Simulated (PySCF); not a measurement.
# MoH₃⁺: triplet, from a trigonal planar start

The task is one start of a wider search on MoH₃⁺: the triplet, built as trigonal planar. It is relaxed, tested by its Hessian and followed downhill if it is a saddle.

Method: PBE0, basis Mo def2-TZVP with ECP28, H def2-TZVP, scalar-relativistic core potentials, no spin–orbit coupling, density fitting; program: PySCF 2.14.0.

### Step 1. The system as given

4 atoms, charge 1, spin multiplicity 3.

Bond lengths: Mo1–H2 1.666 Å, Mo1–H3 1.666 Å, Mo1–H4 1.666 Å. Angles: H2–Mo1–H3 120.0°, H2–Mo1–H4 120.0°, H3–Mo1–H4 120.0°.

Coordinates in bohr (charge 1 multiplicity 3):
```
Mo    0.0000    0.0000    0.0000
H     3.1483    0.0000    0.0000
H    -1.5741    2.7265    0.0000
H    -1.5741   -2.7265    0.0000
```

### Step 2. Trigonal planar start, triplet: relaxation

One driver script runs all steps and calls PySCF; scf.py shows how it sets up the SCF of each step. The optimiser is the driver's own. Before each start the driver seeks the lowest SCF state from one or more starting densities and follows internal instabilities, so scf.py alone need not reach the same state.

The program finds D3h symmetry in the start, which this walk keeps. Threshold on the gradient: 0.0003 Eh/bohr, with a further test on the energy change.

File scf.py:

```python
from pyscf import gto, scf, dft
mol = gto.M(atom='''
Mo     0.000000    -0.000000     0.000000
H      1.666001    -0.000001    -0.000000
H     -0.833000     1.442800     0.000000
H     -0.833001    -1.442799    -0.000000''',
    basis={'Mo': 'def2-TZVP', 'H': 'def2-TZVP'},
    ecp={'Mo': 'def2-TZVP'},
    charge=1, spin=2)
mf = dft.UKS(mol, xc='PBE0')
mf.grids.atom_grid = (50, 194)
aux = {'Mo': 'def2-universal-JKFIT', 'H': 'def2-universal-JKFIT'}
mf = mf.density_fit(auxbasis=aux)
mf.kernel()
```

Steps of the walk:

| step | energy (Eh) | change (kJ/mol) | largest symmetric gradient (Eh/bohr) |
| --- | --- | --- | --- |
| 0 | -69.551526 | 0.00 | 0.00335 |
| 1 | -69.551611 | -0.23 | 0.00168 |
| 2 | -69.551639 | -0.30 | 0.00004 |

The walk ran for 7.5 s (2 threads, shared host).

Positions (Å) and forces (eV/Å) along the way:

```
step 0
Mo   0.000   0.000   0.000   0.000   0.000   0.000
H    1.666   0.000   0.000  -0.172   0.000   0.000
H   -0.833   1.443   0.000   0.086  -0.150   0.000
H   -0.833  -1.443   0.000   0.086   0.150   0.000
step 1
Mo   0.000   0.000   0.000   0.000   0.000   0.000
H    1.660   0.000   0.000  -0.086   0.000   0.000
H   -0.830   1.438   0.000   0.043  -0.075   0.000
H   -0.830  -1.438   0.000   0.043   0.075   0.000
step 2
Mo   0.000   0.000   0.000   0.000   0.000   0.000
H    1.654   0.000   0.000   0.003   0.000   0.000
H   -0.827   1.432   0.000  -0.001   0.002   0.000
H   -0.827  -1.432   0.000  -0.001  -0.002   0.000
```

It settles in D3h symmetry, 0.3 kJ/mol below the start, after 2 steps: Mo–H 1.654 Å (×3); H–Mo–H 120.0° (×3).

### Step 3. Frequencies

The point is checked on the finer grid, and tightened if its gradient asks for it. The Hessian and the dipole derivatives come from central differences of analytic gradients, with steps of 0.01 bohr.

scf.py: that of step 2 with these lines changed.

```diff
@@ -3,4 +3,4 @@
-Mo     0.000000    -0.000000     0.000000
-H      1.666001    -0.000001    -0.000000
-H     -0.833000     1.442800     0.000000
-H     -0.833001    -1.442799    -0.000000''',
+Mo     0.000000    -0.000000    -0.000000
+H      1.654008    -0.000001     0.000000
+H     -0.827003     1.432414     0.000000
+H     -0.827005    -1.432413    -0.000000''',
@@ -11 +11 @@
-mf.grids.atom_grid = (50, 194)
+mf.grids.atom_grid = (75, 302)
```

This SCF starts from the last density.

SCF at the final geometry:

```text
init E= -69.5516271811468
[... the frontier-level lines of each cycle are left out ...]
cycle= 1 E= -69.5516271799547  delta_E= 1.19e-09  |g|= 6.46e-05  |ddm|= 7.42e-05
cycle= 2 E= -69.5516271763058  delta_E= 3.65e-09  |g|= 0.000107  |ddm|= 0.00012
cycle= 3 E= -69.5516271820354  delta_E= -5.73e-09  |g|= 8.68e-06  |ddm|= 7.68e-05
cycle= 4 E= -69.5516271820737  delta_E= -3.83e-11  |g|= 7.56e-07  |ddm|= 5.99e-06
Extra cycle  E= -69.5516271820763  delta_E= -2.54e-12  |g|= 5.16e-07  |ddm|= 1.81e-06
converged SCF energy = -69.5516271820763  <S^2> = 2.0388153  2S+1 = 3.0257662
```

The whole step took 31 s.

Geometry: D3h; Mo–H 1.654 Å (×3); H–Mo–H 120.0° (×3).

Modes, for the most abundant isotopes:

| symmetry | ω (cm⁻¹) | IR (km/mol) | μ (u) | type |
| --- | --- | --- | --- | --- |
| a2'' | 289i | 131 | 1.04 | bend |
| e' | 1030 | 25.0 | 1.02 | bend |
| a1' | 2006 | 0.0 | 1.01 | stretch |
| e' | 2017 | 73.2 | 1.02 | stretch |

1 mode is imaginary, the largest at 289i cm⁻¹: a saddle point, not a minimum.

Properties at this point:

```
Dipole moment about the centre of mass                          : 0.00 D
Highest occupied level                                          : -14.73 eV
Lowest empty level                                              : -10.87 eV
Rotational constants                                            : 4.076, 4.076, 2.038 cm⁻¹
Zero-point energy (real modes)                                  : 48.4 kJ/mol
Principal polarisabilities                                      : 17.6, 38.6, 38.6 bohr³
Principal traceless quadrupole moments about the centre of mass : -1.84, -1.84, 3.67 D Å
Spin squared ⟨S²⟩                                               : 2.039
```

Charges (e) and bond orders:

```tsv
atom	Mulliken	Löwdin	polar tensor	spin (Mulliken)	Mayer order to Mo1
Mo1	0.79	0.85	1.43	2.34	–
H2,3,4	0.07	0.05	-0.14	-0.11	0.98
```

Mulliken populations on Mo1 (outside its core potential): s 2.51, p 6.25, d 4.43, f 0.01.

### Step 4. Following the imaginary mode

The atoms are moved a little along the softest imaginary mode and relaxed again.

The program finds C3v symmetry in the start, which this walk keeps. Threshold on the gradient: 0.0003 Eh/bohr, with a further test on the energy change.

scf.py: that of step 3 with these lines changed.

```diff
@@ -3,4 +3,4 @@
-Mo     0.000000    -0.000000    -0.000000
-H      1.654008    -0.000001     0.000000
-H     -0.827003     1.432414     0.000000
-H     -0.827005    -1.432413    -0.000000''',
+Mo     0.000000    -0.000000     0.003706
+H      1.654008    -0.000001    -0.120000
+H     -0.827003     1.432414    -0.120000
+H     -0.827005    -1.432413    -0.120000''',
@@ -11 +11 @@
-mf.grids.atom_grid = (75, 302)
+mf.grids.atom_grid = (50, 194)
```

The optimiser's trace:

| step | energy (Eh) | change (kJ/mol) | largest symmetric gradient (Eh/bohr) |
| --- | --- | --- | --- |
| 0 | -69.551840 | 0.00 | 0.00145 |
| 1 | -69.552283 | -1.16 | 0.00241 |
| 2 | -69.552318 | -1.25 | 0.00467 |
| 3 | -69.552496 | -1.72 | 0.00177 |
| 4 | -69.552543 | -1.84 | 0.00070 |
| 5 | -69.552558 | -1.88 | 0.00002 |

The walk took 20 s.

After 5 steps and 1.9 kJ/mol it ends at C3v: Mo–H 1.652 Å (×3); H–Mo–H 115.7° (×3).

### Step 5. Vibrations and properties at this point

As before: finer grid, then central differences.

scf.py: that of step 4 with these lines changed.

```diff
@@ -3,4 +3,4 @@
-Mo     0.000000    -0.000000     0.003706
-H      1.654008    -0.000001    -0.120000
-H     -0.827003     1.432414    -0.120000
-H     -0.827005    -1.432413    -0.120000''',
+Mo     0.000000     0.000000     0.010399
+H      1.615142    -0.000001    -0.336738
+H     -0.807570     1.398755    -0.336738
+H     -0.807572    -1.398754    -0.336738''',
@@ -11 +11 @@
-mf.grids.atom_grid = (50, 194)
+mf.grids.atom_grid = (75, 302)
```

Log of the central SCF (cycles and frontier levels):

```text
init E= -69.5525608550138
[... the frontier-level lines of each cycle are left out ...]
cycle= 1 E= -69.5525608535958  delta_E= 1.42e-09  |g|= 6.59e-05  |ddm|= 7.5e-05
cycle= 2 E= -69.5525608489515  delta_E= 4.64e-09  |g|= 0.000116  |ddm|= 0.000131
cycle= 3 E= -69.5525608558296  delta_E= -6.88e-09  |g|= 3.55e-06  |ddm|= 8.38e-05
cycle= 4 E= -69.5525608558405  delta_E= -1.09e-11  |g|= 1.32e-06  |ddm|= 3.3e-06
Extra cycle  E= -69.5525608558482  delta_E= -7.67e-12  |g|= 9.51e-07  |ddm|= 3.9e-06
converged SCF energy = -69.5525608558482  <S^2> = 2.0316362  2S+1 = 3.0210172
```

The whole step took 39 s.

Geometry: C3v; Mo–H 1.652 Å (×3); H–Mo–H 115.7° (×3).

Modes, for the most abundant isotopes:

| symmetry | ω (cm⁻¹) | IR (km/mol) | μ (u) | type |
| --- | --- | --- | --- | --- |
| a1 | 366 | 96.4 | 1.04 | bend |
| e | 872 | 43.6 | 1.02 | bend |
| a1 | 2021 | 0.6 | 1.01 | stretch |
| e | 2022 | 65.2 | 1.02 | stretch |

Every mode is real; the point is a minimum.

Constants and moments:

| Quantity | Value |
| --- | --- |
| Dipole moment about the centre of mass | 1.00 D |
| Highest occupied level | -14.72 eV |
| Lowest empty level | -10.94 eV |
| Rotational constants | 3.923, 3.923, 2.137 cm⁻¹ |
| Zero-point energy | 48.9 kJ/mol |
| Principal polarisabilities | 18.5, 38.5, 38.5 bohr³ |
| Principal traceless quadrupole moments about the centre of mass | -1.79, -1.79, 3.59 D Å |
| Entropy at 298.15 K and 1 bar (electronic part: spin only) | 241.5 J/(mol K) |
| Heat capacity Cp at 298.15 K | 44.4 J/(mol K) |
| Enthalpy at 298.15 K above 0 K | 11.14 kJ/mol |
| Rotational symmetry number | 3 |
| Spin squared ⟨S²⟩ | 2.032 |

Charges (e) and bond orders:

```csv
atom,Mulliken,Löwdin,polar tensor,spin (Mulliken),Mayer order to Mo1
Mo1,0.79,0.86,1.44,2.32,–
"H2,3,4",0.07,0.05,-0.15,-0.11,0.98
```

Outer orbital energies (eV). α occupied: -52.75, -52.12, -52.12, -16.47, -16.24, -16.24, -14.72, -14.72; empty: -10.94, -8.58, -8.58, -6.36. β occupied: -77.92, -50.34, -50.21, -50.21, -16.36, -15.88, -15.88; empty: -9.92, -9.27, -9.27, -7.99.

Mulliken populations on Mo1 (outside its core potential): s 2.56, p 6.23, d 4.41, f 0.01.

### Step 6. All stationary points

| spin | group | bonds | imaginary modes (cm⁻¹) | ΔE (kJ/mol) | with zero-point energy |
| --- | --- | --- | --- | --- | --- |
| triplet | C3v | Mo–H 1.652 Å (×3) | none | 0.0 | 0.0 |
| triplet | D3h | Mo–H 1.654 Å (×3) | 289i | 2.5 | – |

### Step 7. What came out

```
                                          quantity                                   value
                                           minimum                            triplet, C3v
                                          geometry   Mo–H 1.652 Å (×3); H–Mo–H 115.7° (×3)
                                wavenumbers (cm⁻¹)  366 (a1), 872 (e), 2021 (a1), 2022 (e)
                    dipole moment (centre of mass)                                  1.00 D
highest occupied, lowest empty level (either spin)                       -14.72, -10.94 eV
                        polar-tensor charge of Mo1                                 +1.44 e
                                 zero-point energy                             48.9 kJ/mol
                               entropy at 298.15 K                         241.5 J/(mol K)
                                              ⟨S²⟩                                   2.032
```

In words: From D3h at the start the molecule goes to a C3v minimum, after a first stop at a saddle point 2.5 kJ/mol higher, from which it was pushed off along an imaginary mode. In the infrared the band at 366 cm⁻¹ (a1, bend) leads. Most of the spin sits on Mo1 (Mulliken spin 2.32, against 2 for the whole molecule). Other starts or spin states, not run here, may lie lower. Open d and f shells are described by one determinant, and the ground state may have another occupation or spin.

The search up to here ran for 1.9 min (2 threads, shared host).
